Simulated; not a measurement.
**CH4BClSe: an energy map over angle C1–B2–Se4 and dihedral C1–B2–Se4–H8**

Aim: map the energy of CH4BClSe, SMILES CB(Cl)[SeH] over two coordinates, and find its wells, ridges and stiffness.

Method: RKS PBE0-D4/def2-TZVP; program: unnamed code.

### Step 1. Starting geometry

SMILES `CB(Cl)[SeH]`, 8 atoms, charge 0, spin multiplicity 1.

Atoms are counted from 1 here; the program's logs count them from 0.

Bond lengths: C1–B2 1.568 Å, C1–H5 1.112 Å, C1–H6 1.112 Å, C1–H7 1.106 Å, B2–Cl3 1.779 Å, B2–Se4 1.944 Å, Se4–H8 1.486 Å. Angles: B2–C1–H5 109.5°, B2–C1–H6 109.8°, B2–C1–H7 114.6°, H5–C1–H6 105.6°, H5–C1–H7 108.4°, H6–C1–H7 108.6°, C1–B2–Cl3 119.7°, C1–B2–Se4 125.5°, Cl3–B2–Se4 114.8°, B2–Se4–H8 95.3°.

As a file:

```xyz
8
charge 0, multiplicity 1
C     0.02059    0.92993   -0.01314
B     0.51804   -0.55477   -0.08986
Cl    2.24215   -0.89470   -0.36449
Se   -0.60368   -2.13095    0.09984
H     0.54641    1.45600    0.81335
H     0.30655    1.47133   -0.94080
H    -1.06946    1.04284    0.13860
H    -1.86851   -1.37668    0.30060
```

This geometry comes from a loose relaxation at PBE in a small basis, which is not shown.

### Step 2. Relaxing the molecule

Contents of input.yaml:

```yaml
crystal:
  periodic: [false, false, false]
  atoms:
    - { symbol: C, position_ang: [0.020591, 0.92993, -0.013137] }
    - { symbol: B, position_ang: [0.518045, -0.55477, -0.089859] }
    - { symbol: Cl, position_ang: [2.242148, -0.8947, -0.364486] }
    - { symbol: Se, position_ang: [-0.60368, -2.13095, 0.099843] }
    - { symbol: H, position_ang: [0.546409, 1.455999, 0.813348] }
    - { symbol: H, position_ang: [0.306549, 1.471327, -0.940803] }
    - { symbol: H, position_ang: [-1.069458, 1.042842, 0.138599] }
    - { symbol: H, position_ang: [-1.868505, -1.376677, 0.300596] }
basis:
  gaussian: { orbitals: def2-TZVP }
hamiltonian:
  xc: pbe0
  dispersion: d4
output:
  forces: true
relax:
  f_tol: 0.003
  max_steps: 120
```

Started as:

```sh
$ dft run input.yaml --threads 1 --pin off --max-ram 2560MiB --backend cpu --events-out ev --progress --plain --runs-dir out
```

Output:

```text
Warning: RAYON_NUM_THREADS=1 ignored (pool sized by the plan → 1); use --threads N
The last accepted step is kept in <dir> (removed where the run ends without a failure and the disk answers)
Engine: dft, aarch64-unknown-linux-gnu
Functional definition: PBE0
  parameter a = 0.25
  parameter kappa = 0.804
  parameter beta = 0.06672455060314922
  exchange = (1 - a)*pbe_x(kappa = kappa, mu = beta*pi^2/3) + a*exact_x
  correlation = pbe_c(beta = beta)
1205 factors; their error is unknown
mean field evaluation 1: about -79633.7923 eV, gradient 4.9e1 eV
mean field evaluation 2: about -79630.6085 eV, gradient 5.7e1 eV
mean field evaluation 4: about -79639.3099 eV, gradient 3.6e0 eV
mean field evaluation 8: about -79639.3417 eV, gradient 3.8e-2 eV
mean field evaluation 16: about -79639.7876 eV, gradient 9.9e-5 eV
mean field -79639.78757198 eV, -2926.7082114835 hartree, gradient 1.9e-5 eV, S^2 0.000000; 0 other end points of the search recorded, 0 dependent functions left out
the calculation of the forces begins
reference -79639.78759997 eV, -2926.7082125121 hartree; 33, 33 occupied and 138, 138 virtual orbitals, 1205 factors
relax step   1: F+E_penalty+E_count = -79639.94939848 eV  Δ(F+E_penalty+E_count) = +0.000e0 eV  max|allowed force component| = 5.261e-1 eV/Å  Δτ_max = 0.0000 Å  (28 SCF iters, accepted)
these checks for a lower state are left out or cut short: starts, cluster_reference, orbital_swaps, neighbouring_geometries, increment
1205 factors; their error is unknown
mean field -79639.80845924 eV, -2926.7089790759 hartree, gradient 6.2e-6 eV, S^2 0.000000; 0 other end points of the search recorded, 0 dependent functions left out
the calculation of the forces begins
reference -79639.80848709 eV, -2926.7089800995 hartree; 33, 33 occupied and 138, 138 virtual orbitals, 1205 factors
relax step   2: F+E_penalty+E_count = -79639.97094551 eV  Δ(F+E_penalty+E_count) = -2.155e-2 eV  max|allowed force component| = 1.628e-1 eV/Å  Δτ_max = 0.0175 Å  (33 SCF iters, accepted)
these checks for a lower state are left out or cut short: starts, cluster_reference, orbital_swaps, neighbouring_geometries, increment
1205 factors; their error is unknown
mean field evaluation 32: about -79639.8100 eV, gradient 2.7e-5 eV
mean field -79639.81003781 eV, -2926.7090370875 hartree, gradient 2.7e-5 eV, S^2 0.000000; 0 other end points of the search recorded, 0 dependent functions left out
the calculation of the forces begins
reference -79639.81006561 eV, -2926.7090381091 hartree; 33, 33 occupied and 138, 138 virtual orbitals, 1205 factors
relax step   3: F+E_penalty+E_count = -79639.97279264 eV  Δ(F+E_penalty+E_count) = -1.847e-3 eV  max|allowed force component| = 5.470e-2 eV/Å  Δτ_max = 0.0095 Å  (32 SCF iters, accepted)
these checks for a lower state are left out or cut short: starts, cluster_reference, orbital_swaps, neighbouring_geometries, increment
1205 factors; their error is unknown
mean field -79639.81029621 eV, -2926.7090465835 hartree, gradient 2.7e-5 eV, S^2 0.000000; 0 other end points of the search recorded, 0 dependent functions left out
the calculation of the forces begins
reference -79639.81032401 eV, -2926.7090476051 hartree; 33, 33 occupied and 138, 138 virtual orbitals, 1205 factors
relax step   4: F+E_penalty+E_count = -79639.97308570 eV  Δ(F+E_penalty+E_count) = -2.931e-4 eV  max|allowed force component| = 1.960e-2 eV/Å  Δτ_max = 0.0073 Å  (32 SCF iters, accepted)
these checks for a lower state are left out or cut short: starts, cluster_reference, orbital_swaps, neighbouring_geometries, increment
1205 factors; their error is unknown
mean field -79639.81033792 eV, -2926.7090481162 hartree, gradient 2.7e-5 eV, S^2 0.000000; 0 other end points of the search recorded, 0 dependent functions left out
the calculation of the forces begins
reference -79639.81036572 eV, -2926.7090491378 hartree; 33, 33 occupied and 138, 138 virtual orbitals, 1205 factors
relax step   5: F+E_penalty+E_count = -79639.97311729 eV  Δ(F+E_penalty+E_count) = -3.159e-5 eV  max|allowed force component| = 1.856e-3 eV/Å  Δτ_max = 0.0038 Å  (32 SCF iters, accepted)
1205 factors; their error is unknown
mean field evaluation 64: about -79639.8103 eV, gradient 8.5e-2 eV
mean field -79639.81033792 eV, -2926.7090481162 hartree, gradient 2.7e-5 eV, S^2 0.000000; 1 other end points of the search recorded, 0 dependent functions left out
the calculation of the forces begins
reference -79639.81036572 eV, -2926.7090491378 hartree; 33, 33 occupied and 138, 138 virtual orbitals, 1205 factors
Total energy: -79639.97314509 eV, -2926.7150311694 hartree
Atom 0 at     0.022334     0.925977    -0.012106 Å, force     0.001856     0.000203    -0.000136 eV/Å
Atom 1 at     0.513136    -0.548460    -0.086798 Å, force     0.000776     0.001440    -0.000069 eV/Å
Atom 2 at     2.222327    -0.882336    -0.357645 Å, force     0.000005     0.000527     0.000265 eV/Å
Atom 3 at    -0.602788    -2.112979     0.097127 Å, force    -0.001396    -0.001710     0.000015 eV/Å
Atom 4 at     0.545337     1.444346     0.798779 Å, force    -0.000060    -0.000047    -0.000462 eV/Å
Atom 5 at     0.297439     1.452717    -0.931944 Å, force    -0.000595    -0.000241     0.000157 eV/Å
Atom 6 at    -1.051157     1.033546     0.143207 Å, force    -0.000318     0.000203     0.000304 eV/Å
Atom 7 at    -1.854529    -1.369810     0.293480 Å, force    -0.000269    -0.000374    -0.000075 eV/Å
Dipole moment:    -0.285900     0.248300     0.045466 e Å
```

Wall time 64 s (1 thread of Arm Neoverse V2, shared host); peak memory 0.41 GiB.

The steps of the relaxation:

```csv
step,energy from step 1 (eV),largest force component (eV/Å)
1,0.0000,0.5261
2,-0.0215,0.1628
3,-0.0234,0.0547
4,-0.0237,0.0196
5,-0.0237,0.0019
```

Close pairs (by a distance rule), those that changed most:

```
  bond  before (Å)  after (Å)  change (Å)
Se4–H8       1.486      1.469      -0.017
 C1–H5       1.112      1.095      -0.017
 C1–H6       1.112      1.095      -0.016
 C1–H7       1.106      1.090      -0.016
B2–Cl3       1.779      1.762      -0.016
B2–Se4       1.944      1.931      -0.013
 C1–B2       1.568      1.556      -0.012
```

### Step 3. Plan of the scan

First coordinate, angle C1–B2–Se4: 11 values from 90.5 to 160.5 °. Second coordinate, dihedral C1–B2–Se4–H8: 12 values from −180 to 150 °, periodic.

Nothing else is relaxed (all other coordinates rigid). Energies count from the relaxed molecule at the same level. Points are written as (first, second).

Below, 3 of the grid's runs; all are launched alike.

### Step 4. Point (118.5°, −90°)

Contents of input.yaml:

```yaml
crystal:
  periodic: [false, false, false]
  atoms:
    - { symbol: C, position_ang: [-0.152101, 0.854142, 0.016148] }
    - { symbol: B, position_ang: [0.513136, -0.54846, -0.086798] }
    - { symbol: Cl, position_ang: [2.222327, -0.882336, -0.357645] }
    - { symbol: Se, position_ang: [-0.602788, -2.112979, 0.097127] }
    - { symbol: H, position_ang: [0.305677, 1.416071, 0.837397] }
    - { symbol: H, position_ang: [0.055944, 1.428015, -0.893041] }
    - { symbol: H, position_ang: [-1.230486, 0.82818, 0.172632] }
    - { symbol: H, position_ang: [-0.451572, -2.222294, 1.554143] }
basis:
  gaussian: { orbitals: def2-TZVP }
hamiltonian:
  xc: pbe0
  dispersion: d4
output:
  forces: true
```

Started as:

```sh
$ dft run input.yaml --threads 1 --pin off --max-ram 2560MiB --backend cpu --events-out ev --progress --plain --runs-dir out
```

Output:

```text
Warning: RAYON_NUM_THREADS=1 ignored (pool sized by the plan → 1); use --threads N
[... 7 set-up lines as earlier in the session ...]
1205 factors; their error is unknown
mean field evaluation 1: about -79633.2335 eV, gradient 4.9e1 eV
mean field evaluation 2: about -79631.2028 eV, gradient 5.3e1 eV
mean field evaluation 4: about -79638.6241 eV, gradient 3.2e0 eV
mean field evaluation 8: about -79638.6479 eV, gradient 2.7e-2 eV
mean field evaluation 16: about -79639.0935 eV, gradient 9.1e-5 eV
mean field -79639.09345283 eV, -2926.6827030750 hartree, gradient 2.4e-5 eV, S^2 0.000000; 0 other end points of the search recorded, 0 dependent functions left out
the calculation of the forces begins
reference -79639.09348109 eV, -2926.6827041136 hartree; 33, 33 occupied and 138, 138 virtual orbitals, 1205 factors
Total energy: -79639.25634694 eV, -2926.6886893232 hartree
Atom 0 at    -0.152101     0.854142     0.016148 Å, force     0.517577     0.186568    -0.200564 eV/Å
Atom 1 at     0.513136    -0.548460    -0.086798 Å, force     0.408358     0.494163     0.303026 eV/Å
Atom 2 at     2.222327    -0.882336    -0.357645 Å, force    -0.204559     0.588300    -0.031810 eV/Å
Atom 3 at    -0.602788    -2.112979     0.097127 Å, force    -1.038536    -1.488480    -0.000354 eV/Å
Atom 4 at     0.305677     1.416071     0.837397 Å, force     0.064863     0.083107    -0.009163 eV/Å
Atom 5 at     0.055944     1.428015    -0.893041 Å, force     0.039212     0.141462    -0.002982 eV/Å
Atom 6 at    -1.230486     0.828180     0.172632 Å, force     0.103964    -0.152778    -0.016977 eV/Å
Atom 7 at    -0.451572    -2.222294     1.554143 Å, force     0.109121     0.147659    -0.041176 eV/Å
Dipole moment:    -0.053815     0.313796     0.135354 e Å
```

Run time: 9.8 s. Hardware: 1 thread of Arm Neoverse V2, shared host; peak memory 0.4 GiB.

Energy on the map's scale: 69 kJ/mol.

### Step 5. Grid point (153.5°, −120°)

Contents of input.yaml:

```yaml
crystal:
  periodic: [false, false, false]
  atoms:
    - { symbol: C, position_ang: [0.762332, 0.986582, -0.13127] }
    - { symbol: B, position_ang: [0.513136, -0.54846, -0.086798] }
    - { symbol: Cl, position_ang: [2.222327, -0.882336, -0.357645] }
    - { symbol: Se, position_ang: [-0.602788, -2.112979, 0.097127] }
    - { symbol: H, position_ang: [1.47962, 1.262884, 0.649069] }
    - { symbol: H, position_ang: [1.234435, 1.255623, -1.082045] }
    - { symbol: H, position_ang: [-0.136468, 1.590245, -0.005469] }
    - { symbol: H, position_ang: [0.102518, -2.651165, 1.267858] }
basis:
  gaussian: { orbitals: def2-TZVP }
hamiltonian:
  xc: pbe0
  dispersion: d4
output:
  forces: true
```

Started as:

```sh
$ dft run input.yaml --threads 1 --pin off --max-ram 2560MiB --backend cpu --events-out ev --progress --plain --runs-dir out
```

Output:

```text
Warning: RAYON_NUM_THREADS=1 ignored (pool sized by the plan → 1); use --threads N
[... 7 set-up lines as earlier in the session ...]
1205 factors; their error is unknown
mean field evaluation 1: about -79631.9895 eV, gradient 5.1e1 eV
mean field evaluation 2: about -79628.9607 eV, gradient 5.8e1 eV
mean field evaluation 4: about -79637.7422 eV, gradient 3.6e0 eV
mean field evaluation 8: about -79637.7741 eV, gradient 3.8e-2 eV
mean field evaluation 16: about -79638.2189 eV, gradient 1.1e-4 eV
mean field -79638.21893090 eV, -2926.6505649869 hartree, gradient 2.7e-5 eV, S^2 0.000000; 0 other end points of the search recorded, 0 dependent functions left out
the calculation of the forces begins
reference -79638.21895905 eV, -2926.6505660216 hartree; 33, 33 occupied and 138, 138 virtual orbitals, 1205 factors
Total energy: -79638.38082921 eV, -2926.6565146401 hartree
Atom 0 at     0.762332     0.986582    -0.131270 Å, force    -2.878678     1.688650     0.104847 eV/Å
Atom 1 at     0.513136    -0.548460    -0.086798 Å, force     2.675028     0.502314    -0.113878 eV/Å
Atom 2 at     2.222327    -0.882336    -0.357645 Å, force     1.804016    -2.702240    -0.049461 eV/Å
Atom 3 at    -0.602788    -2.112979     0.097127 Å, force    -1.343464     0.127617     0.181042 eV/Å
Atom 4 at     1.479620     1.262884     0.649069 Å, force    -0.270882    -0.129157    -0.016573 eV/Å
Atom 5 at     1.234435     1.255623    -1.082045 Å, force    -0.247841    -0.003656     0.130658 eV/Å
Atom 6 at    -0.136468     1.590245    -0.005469 Å, force    -0.090446     0.466477     0.022879 eV/Å
Atom 7 at     0.102518    -2.651165     1.267858 Å, force     0.352267     0.049994    -0.259514 eV/Å
Dipole moment:    -0.103481     0.113436     0.121106 e Å
```

It took 9.6 s on 1 thread of Arm Neoverse V2, shared host; peak memory 0.4 GiB.

That is 154 kJ/mol from the zero.

### Step 6. Point (125.5°, 0°)

Contents of input.yaml:

```yaml
crystal:
  periodic: [false, false, false]
  atoms:
    - { symbol: C, position_ang: [0.021588, 0.925722, -0.011986] }
    - { symbol: B, position_ang: [0.513136, -0.54846, -0.086798] }
    - { symbol: Cl, position_ang: [2.222327, -0.882336, -0.357645] }
    - { symbol: Se, position_ang: [-0.602788, -2.112979, 0.097127] }
    - { symbol: H, position_ang: [0.54433, 1.44429, 0.798941] }
    - { symbol: H, position_ang: [0.296425, 1.452676, -0.931781] }
    - { symbol: H, position_ang: [-1.051957, 1.032736, 0.143338] }
    - { symbol: H, position_ang: [-1.854094, -1.369801, 0.296203] }
basis:
  gaussian: { orbitals: def2-TZVP }
hamiltonian:
  xc: pbe0
  dispersion: d4
output:
  forces: true
```

Started as:

```sh
$ dft run input.yaml --threads 1 --pin off --max-ram 2560MiB --backend cpu --events-out ev --progress --plain --runs-dir out
```

Output:

```text
Warning: RAYON_NUM_THREADS=1 ignored (pool sized by the plan → 1); use --threads N
[... 7 set-up lines as earlier in the session ...]
1205 factors; their error is unknown
mean field evaluation 1: about -79633.5604 eV, gradient 5.0e1 eV
mean field evaluation 2: about -79630.3171 eV, gradient 5.8e1 eV
mean field evaluation 4: about -79639.3322 eV, gradient 3.7e0 eV
mean field evaluation 8: about -79639.3643 eV, gradient 3.8e-2 eV
mean field evaluation 16: about -79639.8103 eV, gradient 1.0e-4 eV
mean field -79639.81033103 eV, -2926.7090478632 hartree, gradient 1.8e-5 eV, S^2 0.000000; 0 other end points of the search recorded, 0 dependent functions left out
the calculation of the forces begins
reference -79639.81035883 eV, -2926.7090488848 hartree; 33, 33 occupied and 138, 138 virtual orbitals, 1205 factors
Total energy: -79639.97314115 eV, -2926.7150310247 hartree
Atom 0 at     0.021588     0.925722    -0.011986 Å, force     0.004386     0.000890     0.000264 eV/Å
Atom 1 at     0.513136    -0.548460    -0.086798 Å, force    -0.001245     0.000302     0.000613 eV/Å
Atom 2 at     2.222327    -0.882336    -0.357645 Å, force    -0.001024     0.001975    -0.000473 eV/Å
Atom 3 at    -0.602788    -2.112979     0.097127 Å, force    -0.001057    -0.002907     0.001258 eV/Å
Atom 4 at     0.544330     1.444290     0.798941 Å, force    -0.000028     0.000357    -0.000501 eV/Å
Atom 5 at     0.296425     1.452676    -0.931781 Å, force    -0.000607    -0.000087     0.000111 eV/Å
Atom 6 at    -1.051957     1.032736     0.143338 Å, force    -0.000068    -0.000115     0.000148 eV/Å
Atom 7 at    -1.854094    -1.369801     0.296203 Å, force    -0.000357    -0.000416    -0.001419 eV/Å
Dipole moment:    -0.285781     0.248375     0.045653 e Å
```

It took 9.9 s on 1 thread of Arm Neoverse V2, shared host; peak memory 0.4 GiB.

On the map this point reads 0 kJ/mol.

### Step 7. Energy over the grid

132 points were computed. Energies in kJ/mol, from the relaxed molecule at the same level:

```tsv
dihedral C1–B2–Se4–H8 (°) ↓, angle C1–B2–Se4 (°) →	90.5	97.5	104.5	111.5	118.5	125.5	132.5	139.5	146.5	153.5	160.5
150	151	93	55	31	18	15	23	42	75	128	210
120	208	139	94	66	50	45	51	69	101	154	236
90	244	169	119	87	69	62	67	84	116	168	250
60	218	145	98	67	50	44	49	65	97	149	231
30	207	121	68	36	19	13	19	36	68	120	202
0	227	121	59	24	6	0	6	23	55	107	189
−30	207	121	68	36	19	13	19	36	68	120	202
−60	218	146	98	67	50	44	49	66	98	150	232
−90	244	169	119	87	69	62	67	84	116	168	250
−120	207	139	94	65	49	45	50	68	101	154	236
−150	150	93	54	30	18	15	23	42	75	128	210
−180	127	73	38	16	4	2	11	30	64	117	198
```

On the same grid, dipole moment (D):

```
dihedral C1–B2–Se4–H8 (°) ↓, angle C1–B2–Se4 (°) →  90.5  97.5  104.5  111.5  118.5  125.5  132.5  139.5  146.5  153.5  160.5
                                               150  1.15  1.03   0.94   0.88   0.83   0.80   0.77   0.76   0.74   0.74   0.73
                                               120  1.53  1.45   1.36   1.29   1.22   1.15   1.09   1.04   0.99   0.94   0.88
                                                90  2.10  1.98   1.86   1.76   1.66   1.57   1.49   1.42   1.36   1.29   1.22
                                                60  2.03  1.95   1.88   1.81   1.76   1.71   1.68   1.65   1.62   1.59   1.56
                                                30  1.88  1.84   1.81   1.79   1.79   1.79   1.80   1.81   1.83   1.83   1.82
                                                 0  1.93  1.85   1.81   1.80   1.81   1.83   1.86   1.88   1.90   1.92   1.92
                                               −30  1.89  1.84   1.81   1.79   1.79   1.79   1.80   1.81   1.83   1.83   1.82
                                               −60  2.04  1.96   1.88   1.82   1.76   1.72   1.68   1.65   1.62   1.59   1.56
                                               −90  2.10  1.98   1.86   1.76   1.66   1.58   1.50   1.42   1.36   1.29   1.22
                                              −120  1.52  1.44   1.36   1.29   1.22   1.15   1.09   1.04   0.99   0.94   0.89
                                              −150  1.14  1.03   0.94   0.88   0.84   0.80   0.78   0.76   0.75   0.74   0.73
                                              −180  1.05  0.90   0.81   0.75   0.71   0.69   0.68   0.68   0.68   0.69   0.69
```

Energy (kJ/mol) at eleven even steps along the easiest path on the interpolated surface, from (125.5°, 0°): 0, 4, 18, 33, 53, 62, 57, 40, 24, 8, 2.

### Step 8. What came out

| quantity | value |
| --- | --- |
| lowest point | (125.5°, 0°), 0 kJ/mol |
| highest computed point | (160.5°, 90°), 250 kJ/mol above the lowest |
| dipole moment (D) | 0.68 at (139.5°, −180°) to 2.10 at (90.5°, 90°); 1.83 at the lowest point |
| time for the whole task | 24 min on 1 thread, shared host |

What this shows: The lowest computed point is at (125.5°, 0°), 0 kJ/mol from the relaxed molecule at the same level. A higher local minimum lies near (125.5°, −180°) (2.4 kJ/mol above the lowest at that grid point). The highest computed point, (160.5°, 90°), lies 250 kJ/mol above the lowest. On the interpolated surface the easiest way out of the lowest well to the well at (125.5°, −180°) passes a barrier of about 62 kJ/mol. Round the minimum the two coordinates are nearly uncoupled. Between some neighbouring points the energy changes steeply, from close contacts of the rigid frames or a change of state; the map doesn't tell which.
